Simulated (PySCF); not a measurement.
# Ne⁺, Ne²⁺: excitation energies in ANO-RCC-VTZP, part 3 of 4

Each state of neon is computed at each level; their differences give the excitation energy. How far do the methods differ?

PySCF 2.14.0; ANO-RCC-VTZP, scalar relativity by spin-free X2C-1e. The scripts are equivalent inputs of a driver's runs.

**6. Ne²⁺ [He] 2s1 2p4 3s1: the ladder of methods**

Level: UHF.

The input, input.py:

```python
from pyscf import gto, scf, dft, mp, cc
import basis_set_exchange as bse
mol = gto.M(atom="Ne 0 0 0", charge=2, spin=4, symmetry="D2h",
            basis=gto.basis.parse(bse.get_basis("ANO-RCC-VTZP", elements=["Ne"], fmt="nwchem")),
            nucmod="G")
mf = scf.UHF(mol).sfx2c1e()
mf.irrep_nelec = {'Ag': (3, 1), 'B1u': (1, 0), 'B2u': (1, 1), 'B3u': (1, 0)}
mf.kernel()
```

Output:

```text
damping factor = 0
level_shift factor = 0
DIIS = <class 'pyscf.scf.diis.CDIIS'>
diis_start_cycle = 1
diis_space = 10
diis_damp = 0
SCF conv_tol = 1e-09
SCF conv_tol_grad = None
number electrons alpha = 6  beta = 2
cycle= 1 E= -124.008241051475  delta_E= -0.00323  |g|= 0.0191  |ddm|= 0.0287
cycle= 2 E= -124.00829740106  delta_E= -5.63e-05  |g|= 0.00285  |ddm|= 0.00411
cycle= 3 E= -124.008298878309  delta_E= -1.48e-06  |g|= 0.000113  |ddm|= 0.000829
cycle= 4 E= -124.008298883504  delta_E= -5.19e-09  |g|= 2.03e-05  |ddm|= 6.74e-05
cycle= 5 E= -124.008298883772  delta_E= -2.68e-10  |g|= 1.84e-06  |ddm|= 1.97e-05
converged SCF energy = -124.008298883772  <S^2> = 6.0013651  2S+1 = 5.000546
```

It used 0.69 s of CPU time after the integrals (shared host).

Orbital energies by shell (radii are means over both spins):

```tsv
shell	electrons	mean orbital energy (eV)	spread (eV)	rms radius (bohr)
1s α	1	-960.51	0	0.182
1s β	1	-952.28	0	0.182
2s α	1	-111.65	0	0.850
2p α	3	-81.580	3.861	0.859
2p β	1	-68.011	0	0.859
3s α	1	-16.522	0	1.90
```

⟨S²⟩ = 6.001, ⟨L²⟩ = 2.00.

Spin-orbit constants on these orbitals (cm⁻¹; bare nucleus, screened nucleus, mean field): 2p 925.6, 740.5, 666.9. To first order in LS coupling the lowest level has J = 3 and lies 0.0413 eV below the centre of the term.

Level: LDA.

input.py, as changed from the run before:

```diff
@@ -5,3 +5,3 @@
             nucmod="G")
-mf = scf.UHF(mol).sfx2c1e()
+mf = dft.UKS(mol, xc="LDA,VWN").sfx2c1e()
 mf.irrep_nelec = {'Ag': (3, 1), 'B1u': (1, 0), 'B2u': (1, 1), 'B3u': (1, 0)}
```

Output:

```text
damping factor = 0
level_shift factor = 0
DIIS = <class 'pyscf.scf.diis.CDIIS'>
diis_start_cycle = 1
diis_space = 10
diis_damp = 0
SCF conv_tol = 1e-09
SCF conv_tol_grad = None
number electrons alpha = 6  beta = 2
XC functionals = LDA,VWN
    P. A. M. Dirac.,  Math. Proc. Cambridge Philos. Soc. 26, 376 (1930)
    F. Bloch.,  Z. Phys. 57, 545 (1929)
    S. H. Vosko, L. Wilk, and M. Nusair.,  Can. J. Phys. 58, 1200 (1980)
cycle= 1 E= -123.534235611007  delta_E= -0.00811  |g|= 0.0209  |ddm|= 0.0561
cycle= 2 E= -123.534287464669  delta_E= -5.19e-05  |g|= 0.00817  |ddm|= 0.00774
cycle= 3 E= -123.534298761423  delta_E= -1.13e-05  |g|= 0.000444  |ddm|= 0.00242
cycle= 4 E= -123.534298796386  delta_E= -3.5e-08  |g|= 6.9e-06  |ddm|= 0.000129
cycle= 5 E= -123.534298796397  delta_E= -1.09e-11  |g|= 3.57e-07  |ddm|= 2.77e-06
converged SCF energy = -123.534298796397  <S^2> = 6.0007586  2S+1 = 5.0003034
```

CPU time 0.09 s on a shared host, the integrals not counted.

Level: PBE.

input.py, as changed from the run before:

```diff
@@ -5,3 +5,3 @@
             nucmod="G")
-mf = dft.UKS(mol, xc="LDA,VWN").sfx2c1e()
+mf = dft.UKS(mol, xc="PBE").sfx2c1e()
 mf.irrep_nelec = {'Ag': (3, 1), 'B1u': (1, 0), 'B2u': (1, 1), 'B3u': (1, 0)}
```

Output:

```text
damping factor = 0
level_shift factor = 0
DIIS = <class 'pyscf.scf.diis.CDIIS'>
diis_start_cycle = 1
diis_space = 10
diis_damp = 0
SCF conv_tol = 1e-09
SCF conv_tol_grad = None
number electrons alpha = 6  beta = 2
XC functionals = PBE
    J. P. Perdew, K. Burke, and M. Ernzerhof.,  Phys. Rev. Lett. 77, 3865 (1996)
    J. P. Perdew, K. Burke, and M. Ernzerhof.,  Phys. Rev. Lett. 78, 1396 (1997)
    J. P. Perdew, K. Burke, and M. Ernzerhof.,  Phys. Rev. Lett. 77, 3865 (1996)
    J. P. Perdew, K. Burke, and M. Ernzerhof.,  Phys. Rev. Lett. 78, 1396 (1997)
cycle= 1 E= -124.204689147135  delta_E= -0.0058  |g|= 0.0095  |ddm|= 0.0489
cycle= 2 E= -124.204701929432  delta_E= -1.28e-05  |g|= 0.0027  |ddm|= 0.00327
cycle= 3 E= -124.20470313671  delta_E= -1.21e-06  |g|= 0.000458  |ddm|= 0.000892
cycle= 4 E= -124.204703173857  delta_E= -3.71e-08  |g|= 9.5e-06  |ddm|= 0.000136
cycle= 5 E= -124.204703173876  delta_E= -1.84e-11  |g|= 3.78e-07  |ddm|= 3.44e-06
converged SCF energy = -124.204703173876  <S^2> = 6.0005861  2S+1 = 5.0002344
```

CPU time 0.12 s on a shared host, the integrals not counted.

Level: PBE0.

input.py, as changed from the run before:

```diff
@@ -5,3 +5,3 @@
             nucmod="G")
-mf = dft.UKS(mol, xc="PBE").sfx2c1e()
+mf = dft.UKS(mol, xc="PBE0").sfx2c1e()
 mf.irrep_nelec = {'Ag': (3, 1), 'B1u': (1, 0), 'B2u': (1, 1), 'B3u': (1, 0)}
```

Output:

```text
damping factor = 0
level_shift factor = 0
DIIS = <class 'pyscf.scf.diis.CDIIS'>
diis_start_cycle = 1
diis_space = 10
diis_damp = 0
SCF conv_tol = 1e-09
SCF conv_tol_grad = None
number electrons alpha = 6  beta = 2
XC functionals = PBE0
    C. Adamo and V. Barone.,  J. Chem. Phys. 110, 6158 (1999)
    M. Ernzerhof and G. E. Scuseria.,  J. Chem. Phys. 110, 5029 (1999)
cycle= 1 E= -124.205234999162  delta_E= -0.00447  |g|= 0.0089  |ddm|= 0.0393
cycle= 2 E= -124.20524998963  delta_E= -1.5e-05  |g|= 0.00118  |ddm|= 0.00274
cycle= 3 E= -124.205250251439  delta_E= -2.62e-07  |g|= 0.000313  |ddm|= 0.000433
cycle= 4 E= -124.205250268942  delta_E= -1.75e-08  |g|= 2.09e-05  |ddm|= 9.56e-05
cycle= 5 E= -124.205250269062  delta_E= -1.2e-10  |g|= 6.26e-07  |ddm|= 1.03e-05
converged SCF energy = -124.205250269062  <S^2> = 6.0006886  2S+1 = 5.0002754
```

It used 0.13 s of CPU time after the integrals (shared host).

Level: r2SCAN.

input.py, as changed from the run before:

```diff
@@ -5,3 +5,3 @@
             nucmod="G")
-mf = dft.UKS(mol, xc="PBE0").sfx2c1e()
+mf = dft.UKS(mol, xc="R2SCAN").sfx2c1e()
 mf.irrep_nelec = {'Ag': (3, 1), 'B1u': (1, 0), 'B2u': (1, 1), 'B3u': (1, 0)}
```

Output:

```text
damping factor = 0
level_shift factor = 0
DIIS = <class 'pyscf.scf.diis.CDIIS'>
diis_start_cycle = 1
diis_space = 10
diis_damp = 0
SCF conv_tol = 1e-09
SCF conv_tol_grad = None
number electrons alpha = 6  beta = 2
XC functionals = R2SCAN
    J. W. Furness, A. D. Kaplan, J. Ning, J. P. Perdew, and J. Sun.,  J. Phys. Chem. Lett. 11, 8208-8215 (2020)
    J. W. Furness, A. D. Kaplan, J. Ning, J. P. Perdew, and J. Sun.,  J. Phys. Chem. Lett. 11, 9248-9248 (2020)
    J. W. Furness, A. D. Kaplan, J. Ning, J. P. Perdew, and J. Sun.,  J. Phys. Chem. Lett. 11, 8208-8215 (2020)
    J. W. Furness, A. D. Kaplan, J. Ning, J. P. Perdew, and J. Sun.,  J. Phys. Chem. Lett. 11, 9248-9248 (2020)
cycle= 1 E= -124.260606024179  delta_E= -0.0055  |g|= 0.00952  |ddm|= 0.0465
cycle= 2 E= -124.260620823739  delta_E= -1.48e-05  |g|= 0.00172  |ddm|= 0.00273
cycle= 3 E= -124.260621281719  delta_E= -4.58e-07  |g|= 0.000489  |ddm|= 0.000594
cycle= 4 E= -124.260621324542  delta_E= -4.28e-08  |g|= 1.77e-05  |ddm|= 0.000149
cycle= 5 E= -124.260621324626  delta_E= -8.39e-11  |g|= 8.63e-07  |ddm|= 8.34e-06
converged SCF energy = -124.260621324626  <S^2> = 6.0006473  2S+1 = 5.0002589
```

CPU time 0.27 s on a shared host, the integrals not counted.

Level: TPSSh.

input.py, as changed from the run before:

```diff
@@ -5,3 +5,3 @@
             nucmod="G")
-mf = dft.UKS(mol, xc="R2SCAN").sfx2c1e()
+mf = dft.UKS(mol, xc="TPSSH").sfx2c1e()
 mf.irrep_nelec = {'Ag': (3, 1), 'B1u': (1, 0), 'B2u': (1, 1), 'B3u': (1, 0)}
```

Output:

```text
damping factor = 0
level_shift factor = 0
DIIS = <class 'pyscf.scf.diis.CDIIS'>
diis_start_cycle = 1
diis_space = 10
diis_damp = 0
SCF conv_tol = 1e-09
SCF conv_tol_grad = None
number electrons alpha = 6  beta = 2
XC functionals = TPSSH
    V. N. Staroverov, G. E. Scuseria, J. Tao, and J. P. Perdew.,  J. Chem. Phys. 119, 12129 (2003)
cycle= 1 E= -124.297614184719  delta_E= -0.00462  |g|= 0.00803  |ddm|= 0.0435
cycle= 2 E= -124.297626301288  delta_E= -1.21e-05  |g|= 0.00102  |ddm|= 0.00257
cycle= 3 E= -124.297626475404  delta_E= -1.74e-07  |g|= 0.000315  |ddm|= 0.000373
cycle= 4 E= -124.297626492844  delta_E= -1.74e-08  |g|= 1.61e-05  |ddm|= 9.46e-05
cycle= 5 E= -124.2976264929  delta_E= -5.62e-11  |g|= 6.16e-07  |ddm|= 6.33e-06
converged SCF energy = -124.2976264929  <S^2> = 6.0005682  2S+1 = 5.0002273
```

CPU time 0.31 s on a shared host, the integrals not counted.

Level: wB97M-V.

input.py, as changed from the run before:

```diff
@@ -5,3 +5,3 @@
             nucmod="G")
-mf = dft.UKS(mol, xc="TPSSH").sfx2c1e()
+mf = dft.UKS(mol, xc="WB97M_V").sfx2c1e()
 mf.irrep_nelec = {'Ag': (3, 1), 'B1u': (1, 0), 'B2u': (1, 1), 'B3u': (1, 0)}
```

Output:

```text
damping factor = 0
level_shift factor = 0
DIIS = <class 'pyscf.scf.diis.CDIIS'>
diis_start_cycle = 1
diis_space = 10
diis_damp = 0
SCF conv_tol = 1e-09
SCF conv_tol_grad = None
number electrons alpha = 6  beta = 2
XC functionals = WB97M_V
    N. Mardirossian and M. Head-Gordon.,  J. Chem. Phys. 144, 214110 (2016)
NLC functional = WB97M_V
cycle= 1 E= -124.267843849485  delta_E= -0.00386  |g|= 0.0122  |ddm|= 0.0373
cycle= 2 E= -124.267878779753  delta_E= -3.49e-05  |g|= 0.00162  |ddm|= 0.00431
cycle= 3 E= -124.267879773291  delta_E= -9.94e-07  |g|= 0.000216  |ddm|= 0.000953
cycle= 4 E= -124.267879795628  delta_E= -2.23e-08  |g|= 5.27e-05  |ddm|= 0.000154
cycle= 5 E= -124.267879796919  delta_E= -1.29e-09  |g|= 5.38e-06  |ddm|= 4.17e-05
cycle= 6 E= -124.26787979695  delta_E= -3.05e-11  |g|= 9.16e-07  |ddm|= 7.2e-06
converged SCF energy = -124.26787979695  <S^2> = 6.000754  2S+1 = 5.0003016
```

CPU time 0.62 s on a shared host, the integrals not counted.

Level: HSE06.

input.py, as changed from the run before:

```diff
@@ -5,3 +5,3 @@
             nucmod="G")
-mf = dft.UKS(mol, xc="WB97M_V").sfx2c1e()
+mf = dft.UKS(mol, xc="HSE06").sfx2c1e()
 mf.irrep_nelec = {'Ag': (3, 1), 'B1u': (1, 0), 'B2u': (1, 1), 'B3u': (1, 0)}
```

Output:

```text
damping factor = 0
level_shift factor = 0
DIIS = <class 'pyscf.scf.diis.CDIIS'>
diis_start_cycle = 1
diis_space = 10
diis_damp = 0
SCF conv_tol = 1e-09
SCF conv_tol_grad = None
number electrons alpha = 6  beta = 2
XC functionals = HSE06
    J. Heyd, G. E. Scuseria, and M. Ernzerhof.,  J. Chem. Phys. 118, 8207 (2003)
    J. Heyd, G. E. Scuseria, and M. Ernzerhof.,  J. Chem. Phys. 124, 219906 (2006)
    A. V. Krukau, O. A. Vydrov, A. F. Izmaylov, and G. E. Scuseria.,  J. Chem. Phys. 125, 224106 (2006)
cycle= 1 E= -124.218291056251  delta_E= -0.00452  |g|= 0.00848  |ddm|= 0.0401
cycle= 2 E= -124.218304633236  delta_E= -1.36e-05  |g|= 0.00121  |ddm|= 0.00268
cycle= 3 E= -124.218304897129  delta_E= -2.64e-07  |g|= 0.000339  |ddm|= 0.000448
cycle= 4 E= -124.218304917924  delta_E= -2.08e-08  |g|= 1.92e-05  |ddm|= 0.000105
cycle= 5 E= -124.218304918024  delta_E= -1.01e-10  |g|= 4.68e-07  |ddm|= 9.73e-06
converged SCF energy = -124.218304918024  <S^2> = 6.0006499  2S+1 = 5.0002599
```

CPU time 0.44 s on a shared host, the integrals not counted.

Level: wB97X-V.

input.py, as changed from the run before:

```diff
@@ -5,3 +5,3 @@
             nucmod="G")
-mf = dft.UKS(mol, xc="HSE06").sfx2c1e()
+mf = dft.UKS(mol, xc="WB97X_V").sfx2c1e()
 mf.irrep_nelec = {'Ag': (3, 1), 'B1u': (1, 0), 'B2u': (1, 1), 'B3u': (1, 0)}
```

Output:

```text
damping factor = 0
level_shift factor = 0
DIIS = <class 'pyscf.scf.diis.CDIIS'>
diis_start_cycle = 1
diis_space = 10
diis_damp = 0
SCF conv_tol = 1e-09
SCF conv_tol_grad = None
number electrons alpha = 6  beta = 2
XC functionals = WB97X_V
    N. Mardirossian and M. Head-Gordon.,  Phys. Chem. Chem. Phys. 16, 9904-9924 (2014)
NLC functional = WB97X_V
cycle= 1 E= -124.242758308076  delta_E= -0.00419  |g|= 0.0125  |ddm|= 0.0388
cycle= 2 E= -124.242795001451  delta_E= -3.67e-05  |g|= 0.00176  |ddm|= 0.00446
cycle= 3 E= -124.242796075104  delta_E= -1.07e-06  |g|= 0.000358  |ddm|= 0.000975
cycle= 4 E= -124.242796114908  delta_E= -3.98e-08  |g|= 5.74e-05  |ddm|= 0.000182
cycle= 5 E= -124.242796116967  delta_E= -2.06e-09  |g|= 5.08e-06  |ddm|= 5.63e-05
cycle= 6 E= -124.242796116994  delta_E= -2.67e-11  |g|= 7.93e-07  |ddm|= 6.8e-06
converged SCF energy = -124.242796116994  <S^2> = 6.000687  2S+1 = 5.0002748
```

CPU time 0.49 s on a shared host, the integrals not counted.

**7. Ne²⁺ [He] 2s1 2p4 3s1, continued**

Level: ROHF.

Output:

```text
damping factor = 0
level_shift factor = 0
DIIS = <class 'pyscf.scf.diis.CDIIS'>
diis_start_cycle = 1
diis_space = 10
diis_damp = 0
SCF conv_tol = 1e-09
SCF conv_tol_grad = None
irrep_nelec {'Ag': (3, 1), 'B1g': (0, 0), 'B2g': (0, 0), 'B3g': (0, 0), 'Au': (0, 0), 'B1u': (1, 0), 'B2u': (1, 1), 'B3u': (1, 0)}
HOMO (Ag) = -0.291630047341283  LUMO (B3u) = -0.173828762281095
cycle= 1 E= -124.006669111861  delta_E= 0.00163  |g|= 0.00946  |ddm|= 0.037
HOMO (Ag) = -0.291696188632701  LUMO (B3u) = -0.173873382194186
cycle= 2 E= -124.006689895202  delta_E= -2.08e-05  |g|= 0.00165  |ddm|= 0.00389
HOMO (Ag) = -0.291355863640743  LUMO (B3u) = -0.173602741412912
cycle= 3 E= -124.006690623853  delta_E= -7.29e-07  |g|= 0.000194  |ddm|= 0.000842
HOMO (Ag) = -0.291384301441211  LUMO (B3u) = -0.173597820828743
cycle= 4 E= -124.006690628821  delta_E= -4.97e-09  |g|= 2.12e-05  |ddm|= 6.11e-05
HOMO (Ag) = -0.291380668861264  LUMO (B3u) = -0.173596945871688
cycle= 5 E= -124.006690628911  delta_E= -9.01e-11  |g|= 2.66e-06  |ddm|= 8.39e-06
converged SCF energy = -124.006690628911
```

It used 0.02 s of CPU time after the integrals (shared host).

Restricted open-shell Hartree-Fock on the same occupation, started from the unrestricted density.

Level: MP2 (valence).

input.py: that of step 6 with these lines changed.

```diff
@@ -5,4 +5,5 @@
             nucmod="G")
-mf = dft.UKS(mol, xc="WB97X_V").sfx2c1e()
+mf = scf.UHF(mol).sfx2c1e()
 mf.irrep_nelec = {'Ag': (3, 1), 'B1u': (1, 0), 'B2u': (1, 1), 'B3u': (1, 0)}
 mf.kernel()
+mp.UMP2(mf, frozen=1).kernel()
```

This step left no log, only its results.

It used 0.01 s of CPU time after the integrals (shared host).

With 6 electrons correlated, the MP2 correlation energy is -0.13255 hartree (-0.03922 same spin, -0.09333 opposite spin); the SCS form gives -0.12507. Largest pairs of shells: 2p-2p -0.0853, 2p-3s -0.0354, 2s-2p -0.0113, 2s-3s -0.0006, 2s-2s 0.0000.

Level: MP2 (valence and next inner shell).

input.py, as changed from the run before:

```diff
@@ -8,2 +8,2 @@
 mf.kernel()
-mp.UMP2(mf, frozen=1).kernel()
+mp.UMP2(mf, frozen=0).kernel()
```

This step left no log, only its results.

CPU time 0.01 s on a shared host, the integrals not counted.

With 8 electrons correlated, the MP2 correlation energy is -0.14226 hartree (-0.04194 same spin, -0.10031 opposite spin); the SCS form gives -0.13436. Largest pairs of shells: 2p-2p -0.0853, 2p-3s -0.0354, 2s-2p -0.0113, 1s-2p -0.0064, 1s-1s -0.0028.

(Continued in part 4 of 4.)
